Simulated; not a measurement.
# Hg4S: what a guessed cell relaxes into

Aim: relax a guessed structure of Hg4S and see where it ends.

Method: DFT PBE, scalar-relativistic, plane waves, PAW.

## (1) The system as given

Symmetry: Im-3m, No. 229, cubic system. The conventional cell has a = 6.308 Å, b = 6.308 Å, c = 6.308 Å, α = 90.00°, β = 90.00°, γ = 90.00°. Hg (site symmetry -3m) is surrounded by 2 S at 2.73 Å. Around S (site symmetry m-3m) lie 8 Hg at 2.73 Å.

Structure file:

```
CELL_PARAMETERS angstrom
-3.15408 3.15408 3.15408
3.15408 -3.15408 3.15408
3.15408 3.15408 -3.15408
ATOMIC_POSITIONS crystal
Hg 0.50000 0.50000 0.50000
Hg 0.50000 0.00000 0.00000
Hg 0.00000 0.00000 0.50000
Hg 0.00000 0.50000 0.00000
S 0.00000 0.00000 0.00000
```

Recipe of the guess: species swapped into a database cell of Hg4Pt (Im-3m, No. 229), with S on the Pt sites. The dimensions are guesses.

## (2) A first look at the guess

The input, input.yaml:

```yaml
crystal:
  lattice:
    - [-3.15407936, 3.15407936, 3.15407936]
    - [3.15407936, -3.15407936, 3.15407936]
    - [3.15407936, 3.15407936, -3.15407936]
  atoms:
    - { symbol: Hg, position: [0.5, 0.5, 0.5] }
    - { symbol: Hg, position: [0.5, 0.0, 0.0] }
    - { symbol: Hg, position: [0.0, 0.0, 0.5] }
    - { symbol: Hg, position: [0.0, 0.5, 0.0] }
    - { symbol: S, position: [0.0, 0.0, 0.0] }
basis:
  ecutwfc: 420
kpoints:
  mp_grid: { grid: [4, 4, 4] }
hamiltonian:
  xc: pbe
scf:
  occupations: { method: gaussian, width: 0.1 }
  lower_state_search: "off"
output:
  forces: true
  stress: true
  eigenvalues: true
```

On the command line:

```console
dft run input.yaml --threads 1 --pin off --max-ram 2048MiB --backend cpu --events-out ev --progress --plain --runs-dir out
```

The session goes on with these runs: coarse relaxation; final relaxation.

**Question.** What will these runs give? Wanted: conventional cell; volume; energy over the elements; gap on the mesh.

**Answer**, as computed:

| quantity | value |
| --- | --- |
| symmetry at the end (tolerance 0.05 Å) | space group Im-3m (No. 229) |
| conventional cell | a = 6.674 Å, b = 6.674 Å, c = 6.674 Å, α = 90.00°, β = 90.00°, γ = 90.00° |
| volume | 29.72 Å³/atom |
| energy over the elements | +0.29 eV/atom |
| gap on the mesh | none (metal) |

**Reading.** The space group Im-3m (No. 229) is kept, and the volume per atom grows by 18.4 %. With a positive formation energy it can't be a ground state. Symmetry constrained the relaxation, so the end can be a saddle point. Spin-orbit coupling is left out, which matters for the bands of Hg.

Wall-clock times with 5 atoms in the input, where recorded: PBE single point, 2.7 s; PBE cell relaxation (2 runs), 15 to 49 s each. They ran on one thread of Arm Neoverse V1. This isn't a like-for-like benchmark. The hosts were shared, and the program was a development build.
